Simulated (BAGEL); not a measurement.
**singlet C2H5BN+, step by step**

Wanted: the energy (singlet C2H5BN+, HF/cc-pVDZ), then the energy (doublet C2H5BN, NEVPT2(3,3)/cc-pVDZ), then a single-point energy (doublet C2H5BN, CASPT2(3,3)/cc-pVDZ) of C2H5BN. 

The calculation is run with BAGEL 1.2.2.

4 further runs of the same task are left out: 4 set aside as unsound or not needed.

## (1) The molecule

C2H5BN+: 9 atoms, total charge +1, spin state singlet. SMILES of the parent species: `B[N]C=C`. The coordinates come from a PBE0-D4/def2-TZVP relaxation. This is one conformer, not always the lowest. That shape belongs to the parent species and isn't relaxed for this state.

Bond lengths: B1–N2 1.342 Å, N2–C3 1.284 Å, C3–C4 1.392 Å, B1–H5 1.202 Å, B1–H6 1.202 Å, C3–H7 1.093 Å, C4–H8 1.082 Å, C4–H9 1.083 Å. Angles: B1–N2–C3 179.9°, N2–C3–C4 123.6°, N2–B1–H5 119.4°, N2–B1–H6 119.4°, N2–C3–H7 118.2°, C4–C3–H7 118.1°, C3–C4–H8 120.6°, C3–C4–H9 120.2°, H5–B1–H6 121.3°, H8–C4–H9 119.2°.

## (2) A single-point energy at HF/cc-pVDZ (density fitting with svp-jkfit) (run 1)

hf.json

```json
{ "bagel" : [

{
  "title" : "molecule",
  "basis" : "cc-pvdz.json",
  "df_basis" : "svp-jkfit",
  "angstrom" : true,
  "geometry" : [
    { "atom" : "B", "xyz" : [      -0.864611,       1.674847,      -0.110399 ] },
    { "atom" : "N", "xyz" : [      -0.486411,       0.387747,      -0.106199 ] },
    { "atom" : "C", "xyz" : [      -0.126211,      -0.844353,      -0.102099 ] },
    { "atom" : "C", "xyz" : [       1.160989,      -1.270553,       0.212301 ] },
    { "atom" : "H", "xyz" : [      -1.300911,       2.164047,       0.896801 ] },
    { "atom" : "H", "xyz" : [      -0.758911,       2.316947,      -1.120699 ] },
    { "atom" : "H", "xyz" : [      -0.871411,      -1.601753,      -0.359599 ] },
    { "atom" : "H", "xyz" : [       1.410600,      -2.323300,       0.200400 ] },
    { "atom" : "H", "xyz" : [       1.925389,      -0.549453,       0.472301 ] }
  ]
},

{
  "title" : "hf",
  "charge" : 1
},

{
  "title" : "print",
  "file" : "orbitals.molden",
  "orbitals" : true
}

]}
```

The basis set cc-pVDZ is read from a file made from the Basis Set Exchange's data (not shown).

Started as:

```bash
$ BAGEL_NUM_THREADS=1 BAGEL hf.json > hf.out
```

Output:

```text
* using 1 threads per process

  ===============================================================
  ===============================================================

  *** Geometry ***

  { "atom" : "B", "xyz" : [     -1.633878,      3.165002,     -0.208624 ] },
  { "atom" : "N", "xyz" : [     -0.919184,      0.732736,     -0.200687 ] },
  { "atom" : "C", "xyz" : [     -0.238504,     -1.595596,     -0.192939 ] },
  { "atom" : "C", "xyz" : [      2.193951,     -2.400997,      0.401191 ] },
  { "atom" : "H", "xyz" : [     -2.458366,      4.089456,      1.694708 ] },
  { "atom" : "H", "xyz" : [     -1.434134,      4.378395,     -2.117814 ] },
  { "atom" : "H", "xyz" : [     -1.646728,     -3.026874,     -0.679544 ] },
  { "atom" : "H", "xyz" : [      2.665648,     -4.390401,      0.378701 ] },
  { "atom" : "H", "xyz" : [      3.638458,     -1.038316,      0.892520 ] },

  Number of auxiliary basis functions:      392

  Since a DF basis is specified, we compute 2- and 3-index integrals:
    o Being stored without compression. Storage requirement is 0.021 GB

  Number of basis functions:       81
  Number of electrons      :       29

    * METHOD: MOLECULE                             0.16

  *** RHF ***

  === Nuclear Repulsion ===
    97.1165517983

      * DIIS with orbital gradients will be used.

  === RHF iteration (cc-pvdz.json) ===
      0       -157.29168579          0.01547111           0.03
      1       -157.39197329          0.01082316           0.03
      2       -157.43845057          0.00262634           0.03
      3       -157.44369554          0.00070201           0.03
      4       -157.44421527          0.00035027           0.03
      5       -157.44435292          0.00007722           0.03
      6       -157.44435825          0.00002065           0.03
      7       -157.44435861          0.00000896           0.03
      8       -157.44435871          0.00000414           0.03
      9       -157.44435873          0.00000117           0.03
     10       -157.44435874          0.00000043           0.03
     11       -157.44435874          0.00000021           0.03
     12       -157.44435874          0.00000009           0.03
     13       -157.44435874          0.00000003           0.03
     14       -157.44435874          0.00000002           0.03
     15       -157.44435874          0.00000001           0.03
    * SCF iteration converged.

    * Permanent dipole moment:
           (   -1.004356,     0.985578,    -0.196106) a.u.

    * METHOD: HF                                   0.60

    * METHOD: PRINT                                0.03

  ===============================================================
```

Run time: 1.2 s. Hardware: 1 thread of AMD EPYC 7R43 (Zen 3), shared host; peak memory 0.14 GiB.

## (3) Doublet neutral C2H5BN: the energy at NEVPT2(3,3)/cc-pVDZ (density fitting with svp-jkfit) (run 2)

input.json

```json
{ "bagel" : [

{
  "title" : "molecule",
  "basis" : "cc-pvdz.json",
  "df_basis" : "svp-jkfit",
  "angstrom" : true,
  "geometry" : [
    { "atom" : "B", "xyz" : [      -0.864611,       1.674847,      -0.110399 ] },
    { "atom" : "N", "xyz" : [      -0.486411,       0.387747,      -0.106199 ] },
    { "atom" : "C", "xyz" : [      -0.126211,      -0.844353,      -0.102099 ] },
    { "atom" : "C", "xyz" : [       1.160989,      -1.270553,       0.212301 ] },
    { "atom" : "H", "xyz" : [      -1.300911,       2.164047,       0.896801 ] },
    { "atom" : "H", "xyz" : [      -0.758911,       2.316947,      -1.120699 ] },
    { "atom" : "H", "xyz" : [      -0.871411,      -1.601753,      -0.359599 ] },
    { "atom" : "H", "xyz" : [       1.410600,      -2.323300,       0.200400 ] },
    { "atom" : "H", "xyz" : [       1.925389,      -0.549453,       0.472301 ] }
  ]
},

{
  "title" : "hf",
  "charge" : 1
},

{
  "title" : "casscf",
  "nstate" : 1,
  "nact" : 3,
  "nclosed" : 13,
  "nspin" : 1,
  "active" : [9, 15, 18],
  "maxiter" : 200,
  "natocc" : true
},

{
  "title" : "nevpt2",
  "nstate" : 1,
  "nact" : 3,
  "nclosed" : 13,
  "nspin" : 1,
  "active" : [9, 15, 18],
  "maxiter" : 200,
  "natocc" : true,
  "ncore" : 4
},

{
  "title" : "print",
  "file" : "orbitals.molden",
  "orbitals" : true
}

]}
```

The basis set cc-pVDZ is read from a file made from the Basis Set Exchange's data (not shown).

Started as:

```bash
$ BAGEL_NUM_THREADS=1 BAGEL input.json > input.out
```

Output:

```text
* using 1 threads per process

  ===============================================================
  ===============================================================

  *** Geometry ***

  { "atom" : "B", "xyz" : [     -1.633878,      3.165002,     -0.208624 ] },
  { "atom" : "N", "xyz" : [     -0.919184,      0.732736,     -0.200687 ] },
  { "atom" : "C", "xyz" : [     -0.238504,     -1.595596,     -0.192939 ] },
[... 5 lines of this table left out ...]
  { "atom" : "H", "xyz" : [      3.638458,     -1.038316,      0.892520 ] },

  Number of auxiliary basis functions:      392

  Since a DF basis is specified, we compute 2- and 3-index integrals:
    o Being stored without compression. Storage requirement is 0.021 GB

[... 18 lines left out ...]
    * SCF iteration converged.
[... 1 line left out ...]
    * Permanent dipole moment:
[... 28 lines left out ...]
    * Second-order optimization converged. *
[... 12 lines left out ...]
     * ci vector, state   0, <S^2> = 0.7500
       2a.    -0.9952023770
       .a2    -0.0909213283

    * METHOD: CASSCF                               1.84

    * freezing 4 orbitals

  === DF-NEVPT2 calculation ===

    * 3-index integral transformation done
    * assembly done

      NEVPT2 correlation energy:   -0.4874512786      0.15

          (+0)     -0.3741413447
          (+0)'    -0.0227837142
          (+1)     -0.0209915807
          (+1)'    -0.0006787981
          (+2)     -0.0002099625
          (-1)     -0.0497116540
          (-1)'    -0.0054429449
          (-2)     -0.0134912795

      NEVPT2 total energy:       -158.2452792264

    * METHOD: NEVPT2                               0.22

    * METHOD: PRINT                                0.03

  ===============================================================
```

Wall time 3.3 s (1 thread of AMD EPYC 7R43 (Zen 3), shared host); peak memory 0.14 GiB.

## (4) Doublet neutral C2H5BN: the energy at CASPT2(3,3)/cc-pVDZ (density fitting with svp-jkfit) (run 3)

input.json

```json
{ "bagel" : [

{
  "title" : "molecule",
  "basis" : "cc-pvdz.json",
  "df_basis" : "svp-jkfit",
  "angstrom" : true,
  "geometry" : [
    { "atom" : "B", "xyz" : [   -0.864611,    1.674847,   -0.110399 ] },
    { "atom" : "N", "xyz" : [   -0.486411,    0.387747,   -0.106199 ] },
    { "atom" : "C", "xyz" : [   -0.126211,   -0.844353,   -0.102099 ] },
    { "atom" : "C", "xyz" : [    1.160989,   -1.270553,    0.212301 ] },
    { "atom" : "H", "xyz" : [   -1.300911,    2.164047,    0.896801 ] },
    { "atom" : "H", "xyz" : [   -0.758911,    2.316947,   -1.120699 ] },
    { "atom" : "H", "xyz" : [   -0.871411,   -1.601753,   -0.359599 ] },
    { "atom" : "H", "xyz" : [    1.410600,   -2.323300,    0.200400 ] },
    { "atom" : "H", "xyz" : [    1.925389,   -0.549453,    0.472301 ] }
  ]
},
{ "title" : "hf", "charge" : 1 },
{ "title" : "casscf", "nstate" : 1, "nact" : 3, "nclosed" : 13, "nspin" : 1, "active" : [9, 15, 18], "maxiter" : 200, "natocc" : true },
{ "title" : "print", "file" : "orbitals.molden", "orbitals" : true },
{ "title" : "smith", "method" : "caspt2", "ms" : true, "xms" : true, "sssr" : true, "shift" : 0.2, "shift_imag" : true, "ncore" : 4 }

]}
```

The basis set cc-pVDZ is read from a file made from the Basis Set Exchange's data (not shown).

Started as:

```bash
$ BAGEL_NUM_THREADS=1 BAGEL input.json > input.out
```

Output:

```text
* using 1 threads per process

  ===============================================================
  ===============================================================

  *** Geometry ***

  { "atom" : "B", "xyz" : [     -1.633878,      3.165002,     -0.208624 ] },
  { "atom" : "N", "xyz" : [     -0.919184,      0.732736,     -0.200687 ] },
  { "atom" : "C", "xyz" : [     -0.238504,     -1.595596,     -0.192939 ] },
[... 5 lines of this table left out ...]
  { "atom" : "H", "xyz" : [      3.638458,     -1.038316,      0.892520 ] },

  Number of auxiliary basis functions:      392

  Since a DF basis is specified, we compute 2- and 3-index integrals:
    o Being stored without compression. Storage requirement is 0.021 GB

[... 18 lines left out ...]
    * SCF iteration converged.
[... 1 line left out ...]
    * Permanent dipole moment:
[... 28 lines left out ...]
    * Second-order optimization converged. *
[... 12 lines left out ...]
     * ci vector, state   0, <S^2> = 0.7500
[... 16 lines left out ...]
    * Zeroth order energy : state  0       -1.4835112348
[... 4 lines left out ...]
       #      aibj      arbs      arbi      airj      risj      airs      arst      rist         Etot      error   time
[... 2 lines left out ...]
       0  -0.37338  -0.01646  -0.05356  -0.02382  -0.00033  -0.02152  -0.00501  -0.00068   -0.4947510  0.0018648   0.08
       1  -0.37363  -0.01654  -0.05369  -0.02397  -0.00035  -0.02196  -0.00516  -0.00072   -0.4960239  0.0003151   0.06
       2  -0.37365  -0.01655  -0.05368  -0.02398  -0.00035  -0.02198  -0.00516  -0.00072   -0.4960687  0.0000623   0.06
       3  -0.37365  -0.01655  -0.05369  -0.02397  -0.00036  -0.02197  -0.00516  -0.00072   -0.4960701  0.0000138   0.06
       4  -0.37365  -0.01655  -0.05369  -0.02398  -0.00036  -0.02197  -0.00516  -0.00072   -0.4960702  0.0000032   0.07
       5  -0.37365  -0.01655  -0.05369  -0.02398  -0.00036  -0.02197  -0.00516  -0.00072   -0.4960702  0.0000007   0.07

      ------------------------------------------------------------------------------------------------------------------

    * CASPT2 energy : state  0     -158.2575703276
        w/o shift correction       -158.2538981577
        reference weight              0.8418922184

    * METHOD: SMITH                                0.54

  ===============================================================
```

It took 3.6 s on 1 thread of AMD EPYC 7R43 (Zen 3), shared host; peak memory 0.16 GiB.

## (5) Summary of results

| quantity | value |
| --- | --- |
| run 1, HF/cc-pVDZ: total energy | -157.44436 Eh |
| run 1, HF/cc-pVDZ: HOMO energy | -17.42 eV |
| run 1, HF/cc-pVDZ: LUMO energy | -6.91 eV |
| run 1, HF/cc-pVDZ: HOMO–LUMO gap | 10.51 eV |
| doublet neutral C2H5BN, run 2: total energy | -158.24528 Eh |
| doublet neutral C2H5BN, run 3: total energy | -158.25757 Eh |
